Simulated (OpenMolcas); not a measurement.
# Cm³⁺ in CsCaF3: CASSCF levels and susceptibility

Which state of Cm³⁺ lies lowest among these ligands, how large is the field, and what χT follows?

Program: OpenMolcas 26.06. Level of theory: state-averaged CASSCF, spin-orbit coupling by RASSI with atomic mean-field integrals. These are calculated values, not measurements, unless marked.

## (1) The system

* Species: Cm³⁺ (curium, Z = 96, 93 electrons)
* Basis: ANO-RCC-VDZP [8s7p5d3f1g], 192 functions with the ligands
* Scalar Hamiltonian: DKH2, point nucleus
* Inactive shells: 1s 2s 2p 3s 3p 3d 4s 4p 4d 4f 5s 5p 5d 6s 6p of the metal, and all ligand shells
* Active space: 7 electrons in 7 orbitals (5f)
* Some configurations of this space: 5f7
* Orbitals: optimised for the highest spin of each parity, averaged over all roots

Outer shells as boxes (Hund's rule):

5f7
```
5f [↑ ][↑ ][↑ ][↑ ][↑ ][↑ ][↑ ]
```

Cm³⁺ is taken with its 6 nearest fluoride ions at 2.274 Å, on the cation site of CsCaF3 (a = 4.526 Å). The rest of the host is ab initio model potentials to 7.6 Å, with orthogonalisation functions on the cations behind the ligands, and point charges beyond; the distance is set by hand, nothing relaxes, and no local charge compensation is placed. Ligand basis ANO-RCC-VDZP.

```xyz
15

Cm    0.0000    0.0000    0.0000
F     2.2740    0.0000    0.0000
F     0.0000    2.2740    0.0000
F    -2.2740    0.0000    0.0000
F     0.0000   -2.2740    0.0000
F     0.0000    0.0000    2.2740
F     0.0000    0.0000   -2.2740
Cs    2.2630   -2.2630   -2.2630
Cs   -2.2630    2.2630    2.2630
Cs    2.2630   -2.2630    2.2630
Cs   -2.2630    2.2630   -2.2630
Cs    2.2630    2.2630   -2.2630
Cs   -2.2630   -2.2630    2.2630
Cs    2.2630    2.2630    2.2630
Cs   -2.2630   -2.2630   -2.2630
```

Each step is its own input file, run in one work folder so that later steps find the files of earlier ones. Labels, J, g values, rates, χT and fits are worked out afterwards by a script from the matrices that RASSI stores.

## (2) One- and two-electron integrals

a.inp

```
&GATEWAY
Basis set
Cm.ANO-RCC-VDZP.
Cm1 0.0 0.0 0.0 Angstrom
End of basis
Basis set
F.ANO-RCC-VDZP.
L1 2.274000 0.000000 0.000000 Angstrom
L2 0.000000 2.274000 0.000000 Angstrom
L3 0.000000 0.000000 2.274000 Angstrom
End of basis
Basis set
Ca.EMB-AIMP.Lopez-Moraza.10s7p.1s1p.ECP.CsCaF3.
PseudoCharge
* 3 symmetry-unique lattice sites within 7.6 angstrom
End of basis
Basis set
Cs.EMB-AIMP.Lopez-Moraza.0s.0s.ECP.CsCaF3.
PseudoCharge
* 16 symmetry-unique lattice sites within 7.6 angstrom
End of basis
Basis set
Ca.EMB-AIMP.Lopez-Moraza.0s.0s.ECP.CsCaF3.
PseudoCharge
* 6 symmetry-unique lattice sites within 7.6 angstrom
End of basis
Basis set
F.EMB-AIMP.Lopez-Moraza.0s.0s.ECP.CsCaF3.
PseudoCharge
* 27 symmetry-unique lattice sites within 7.6 angstrom
End of basis
Symmetry
XYZ
AngMom=0.0 0.0 0.0
AMFI
RICD
XField
1537 Angstrom 0
* Evjen-weighted lattice charges
&SEWARD
```

Launch:

```
> OMP_NUM_THREADS=1 MOLCAS_MEM=2457 MOLCAS_PROJECT=a pymolcas a.inp > a.log
```

Standard output:

```text
Basis set label: CM.ANO-RCC...8S7P5D3F1G.

      Electronic valence basis set:
      ------------------
      Associated Effective Charge  96.000000 au
      Associated Actual Charge     96.000000 au
      Nuclear Model: Point charge

      Shell  nPrim  nBasis  Cartesian Spherical Contaminant
         s      26       8        X
         p      23       7        X
         d      17       5                 X
         f      13       3                 X
         g       5       1                 X
                  Relativistic Douglas-Kroll-Hess integrals:
                    - DKH order of Hamiltonian: 2
                    - DKH order of Properties : 0
                  Atomic mean-field integrals
```

## (3) CASSCF: octets, 1 root

a.inp

```
&RASSCF
FileOrb=start.orb
Symmetry=2
Spin=8
nActEl=7 0 0
Inactive=36 37
Ras2=0 7
CIRoot=1 1 1
SDav=1
CIMx=300
Iter=150 100
PrWF=0.3
OrbListing=Nothing
MaxOrb=0
LevShft=1.0
>>> COPY $Project.JobIph JOB001
```

Launch:

```
> OMP_NUM_THREADS=1 MOLCAS_MEM=2457 MOLCAS_PROJECT=a pymolcas a.inp > a.log
```

start.orb holds start orbitals that the driver prepared beforehand, or those of the step before.

Standard output:

```text
Wave function specifications:
      -----------------------------

      Number of closed shell electrons         146
      Number of electrons in active shells       7
      Max number of holes in RAS1 space          0
      Max nr of electrons in RAS3 space          0
      Number of inactive orbitals               73
      Number of active orbitals                  7
      Number of secondary orbitals             112
      Spin quantum number                      3.5
      State symmetry                             2
Orbital specifications:
      -----------------------

      Symmetry species                           1   2
                                                ag  au
      Frozen orbitals                            0   0
      Inactive orbitals                         36  37
      Active orbitals                            0   7
      RAS1 orbitals                              0   0
      RAS2 orbitals                              0   7
      RAS3 orbitals                              0   0
      Secondary orbitals                        60  52
      Deleted orbitals                           0   0
      Number of basis functions                 96  96
      Number of CSFs                             1
      Number of root(s) required                 1
      Iter CI   SX   CI       RASSCF       Energy    max ROT     max BLB   max BLB  Level Ln srch  Step   QN
          iter iter root      energy       change     param      element    value   shift minimum  type update
 Nr of preliminary CI iterations:   1
      Total energies have been shifted. Add               -31000.00 au
        1   1    9    1  -789.59382574    0.00E+00   5.95E-02   25  93 2  3.09E-01*  0.86   0.00    SX    NO
        2   1   10    1  -790.34995842   -7.56E-01* -4.25E-02   36  48 1  1.42E-01*  0.59   0.00    SX    NO
        3   1    9    1  -790.44583782   -9.59E-02*  1.92E-02   36  48 1  6.05E-02*  0.54   0.00    SX    NO
        4   1    9    1  -790.46069549   -1.49E-02* -9.57E-03   36  48 1  2.97E-02*  0.52   0.00    SX    NO
        5   1    8    1  -790.46332633   -2.63E-03*  6.70E-03   36  48 1  1.37E-02*  0.52   1.72    LS   YES
        6   1    8    1  -790.46389155   -5.65E-04* -1.40E-03   20  56 1 -4.36E-03*  0.51   1.04    QN   YES
        7   1    8    1  -790.46398252   -9.10E-05*  3.76E-04   37  79 2 -1.52E-03*  0.51   0.97    QN   YES
        8   1    7    1  -790.46399843   -1.59E-05* -1.82E-04   37  79 2 -5.92E-04*  0.51   1.19    QN   YES
        9   1    6    1  -790.46400014   -1.71E-06* -6.86E-05   31  47 1  1.70E-04*  0.51   0.99    QN   YES
       10   1    6    1  -790.46400035   -2.06E-07* -4.50E-05   31  47 1  7.37E-05   0.51   1.66    LS   YES
       11   1    6    1  -790.46400037   -2.72E-08* -1.44E-05   16  52 1 -7.28E-05   0.51   0.80    QN   YES
       12   1    5    1  -790.46400040   -2.42E-08* -6.65E-06   25  94 2 -1.63E-05   0.51   1.19    QN   YES
       13   1    4    1  -790.46400040    2.84E-10  -1.44E-06   26  49 1  3.29E-06   0.51   0.26    QN   YES
      Convergence after 13 iterations
       14   1    4    1  -790.46400040   -1.09E-10  -1.44E-06   31  47 1  1.48E-06   0.51   0.26    QN   YES
      Natural orbitals and occupation numbers for root  1
      sym 2:   1.000000   1.000000   1.000000   1.000000   1.000000   1.000000   1.000000
::    RASSCF root number  1 Total energy: -31790.46400040
```

## (4) CASSCF: sextets, 48 roots

a.inp

```
&RASSCF
FileOrb=start.orb
Symmetry=2
Spin=6
nActEl=7 0 0
Inactive=36 37
Ras2=0 7
CIRoot=48 48 1
SDav=48
CIMx=300
Iter=150 100
PrWF=0.3
OrbListing=Nothing
MaxOrb=0
CIOnly
LevShft=1.0
>>> COPY $Project.JobIph JOB002
```

Launch:

```
> OMP_NUM_THREADS=1 MOLCAS_MEM=2457 MOLCAS_PROJECT=a pymolcas a.inp > a.log
```

Standard output:

```text
Wave function specifications:
      -----------------------------

      Number of closed shell electrons         146
      Number of electrons in active shells       7
      Max number of holes in RAS1 space          0
      Max nr of electrons in RAS3 space          0
      Number of inactive orbitals               73
      Number of active orbitals                  7
      Number of secondary orbitals             112
      Spin quantum number                      2.5
      State symmetry                             2
Orbital specifications:
      -----------------------

      Symmetry species                           1   2
                                                ag  au
      Frozen orbitals                            0   0
      Inactive orbitals                         36  37
      Active orbitals                            0   7
      RAS1 orbitals                              0   0
      RAS2 orbitals                              0   7
      RAS3 orbitals                              0   0
      Secondary orbitals                        60  52
      Deleted orbitals                           0   0
      Number of basis functions                 96  96
      Number of CSFs                            48
      Number of root(s) required                48
      Iter CI   SX   CI       RASSCF       Energy    max ROT     max BLB   max BLB  Level Ln srch  Step   QN
          iter iter root      energy       change     param      element    value   shift minimum  type update
 Nr of preliminary CI iterations:   1
        1   1    0    0-31790.26897164    0.00E+00   0.00E+00   39  46 2 -1.49E-02*  0.00   0.00    SX    NO
      Natural orbitals and occupation numbers for root  1
      sym 2:   0.796868   0.815232   1.198486   0.801521   1.184573   1.203364   0.999956
      Natural orbitals and occupation numbers for root  2
      sym 2:   0.998217   0.755093   1.142025   0.802060   1.198182   1.247134   0.857290
      Natural orbitals and occupation numbers for root  3
      sym 2:   0.802361   0.754363   1.247823   0.998175   0.857739   1.141529   1.198010
::    RASSCF root number  1 Total energy: -31790.32643863
::    RASSCF root number  2 Total energy: -31790.32643863
::    RASSCF root number  3 Total energy: -31790.32643863
::    RASSCF root number  4 Total energy: -31790.31943765
::    RASSCF root number  5 Total energy: -31790.31943765
::    RASSCF root number  6 Total energy: -31790.31943765
::    RASSCF root number  7 Total energy: -31790.31928591
::    RASSCF root number  8 Total energy: -31790.31843344
::    RASSCF root number  9 Total energy: -31790.31843344
::    RASSCF root number 10 Total energy: -31790.31843344
::    RASSCF root number 11 Total energy: -31790.31781618
::    RASSCF root number 12 Total energy: -31790.31715228
::    RASSCF root number 13 Total energy: -31790.31715228
::    RASSCF root number 14 Total energy: -31790.31715228
::    RASSCF root number 15 Total energy: -31790.31674367
::    RASSCF root number 16 Total energy: -31790.31674367
::    RASSCF root number 17 Total energy: -31790.30217923
::    RASSCF root number 18 Total energy: -31790.30217923
::    RASSCF root number 19 Total energy: -31790.30217923
::    RASSCF root number 20 Total energy: -31790.30054387
::    RASSCF root number 21 Total energy: -31790.30054387
::    RASSCF root number 22 Total energy: -31790.25225102
::    RASSCF root number 23 Total energy: -31790.24905223
::    RASSCF root number 24 Total energy: -31790.24905223
::    RASSCF root number 25 Total energy: -31790.24905223
::    RASSCF root number 26 Total energy: -31790.24699590
::    RASSCF root number 27 Total energy: -31790.24699590
::    RASSCF root number 28 Total energy: -31790.24603970
::    RASSCF root number 29 Total energy: -31790.24603970
::    RASSCF root number 30 Total energy: -31790.24603970
```

CIOnly: the orbitals of an earlier block are kept, and only the CI is solved.

## (5) CASSCF: quartets, 162 roots

a.inp

```
&RASSCF
FileOrb=start.orb
Symmetry=2
Spin=4
nActEl=7 0 0
Inactive=36 37
Ras2=0 7
CIRoot=162 162 1
SDav=392
CIMx=300
Iter=150 100
PrWF=0.3
OrbListing=Nothing
MaxOrb=0
CIOnly
LevShft=1.0
>>> COPY $Project.JobIph JOB003
```

Standard output:

```text
Wave function specifications:
      -----------------------------

      Number of closed shell electrons         146
      Number of electrons in active shells       7
      Max number of holes in RAS1 space          0
      Max nr of electrons in RAS3 space          0
      Number of inactive orbitals               73
      Number of active orbitals                  7
      Number of secondary orbitals             112
      Spin quantum number                      1.5
      State symmetry                             2
Orbital specifications:
      -----------------------

      Symmetry species                           1   2
                                                ag  au
      Frozen orbitals                            0   0
      Inactive orbitals                         36  37
      Active orbitals                            0   7
      RAS1 orbitals                              0   0
      RAS2 orbitals                              0   7
      RAS3 orbitals                              0   0
      Secondary orbitals                        60  52
      Deleted orbitals                           0   0
      Number of basis functions                 96  96
      Number of CSFs                           392
      Number of root(s) required               162
      Iter CI   SX   CI       RASSCF       Energy    max ROT     max BLB   max BLB  Level Ln srch  Step   QN
          iter iter root      energy       change     param      element    value   shift minimum  type update
 Nr of preliminary CI iterations:   1
        1   1    0    0-31790.20647963    0.00E+00   0.00E+00   39  46 2 -2.23E-02*  0.00   0.00    SX    NO
      Natural orbitals and occupation numbers for root  1
      sym 2:   0.894578   0.988027   1.098799   0.888441   1.080096   1.101787   0.948271
      Natural orbitals and occupation numbers for root  2
      sym 2:   0.985254   0.893035   1.099784   0.890857   1.100732   1.079640   0.950699
      Natural orbitals and occupation numbers for root  3
      sym 2:   0.946491   0.977106   1.074663   0.901328   1.100149   1.099843   0.900421
::    RASSCF root number  1 Total energy: -31790.24047311
::    RASSCF root number  2 Total energy: -31790.24047311
::    RASSCF root number  3 Total energy: -31790.24047311
::    RASSCF root number  4 Total energy: -31790.24046374
::    RASSCF root number  5 Total energy: -31790.24046374
::    RASSCF root number  6 Total energy: -31790.24045676
::    RASSCF root number  7 Total energy: -31790.24024002
::    RASSCF root number  8 Total energy: -31790.24024002
::    RASSCF root number  9 Total energy: -31790.24024002
::    RASSCF root number 10 Total energy: -31790.23995986
::    RASSCF root number 11 Total energy: -31790.23995986
::    RASSCF root number 12 Total energy: -31790.23995986
::    RASSCF root number 13 Total energy: -31790.23965784
::    RASSCF root number 14 Total energy: -31790.23965784
::    RASSCF root number 15 Total energy: -31790.23935060
::    RASSCF root number 16 Total energy: -31790.23926419
::    RASSCF root number 17 Total energy: -31790.23926419
::    RASSCF root number 18 Total energy: -31790.23926419
::    RASSCF root number 19 Total energy: -31790.23901165
::    RASSCF root number 20 Total energy: -31790.23901165
::    RASSCF root number 21 Total energy: -31790.23901165
::    RASSCF root number 22 Total energy: -31790.23862026
::    RASSCF root number 23 Total energy: -31790.23862026
::    RASSCF root number 24 Total energy: -31790.23862026
::    RASSCF root number 25 Total energy: -31790.23822854
::    RASSCF root number 26 Total energy: -31790.23822854
::    RASSCF root number 27 Total energy: -31790.23208166
::    RASSCF root number 28 Total energy: -31790.23208166
::    RASSCF root number 29 Total energy: -31790.23208166
::    RASSCF root number 30 Total energy: -31790.23189693
```

CIOnly: the orbitals of an earlier block are kept, and only the CI is solved.

(Continued in part 2 of 2.)

The OpenMolcas run behind this (15 atoms in its input) needed 1.7 min of wall time on one thread of Arm Neoverse V1. The machine was shared, so the time is rough.
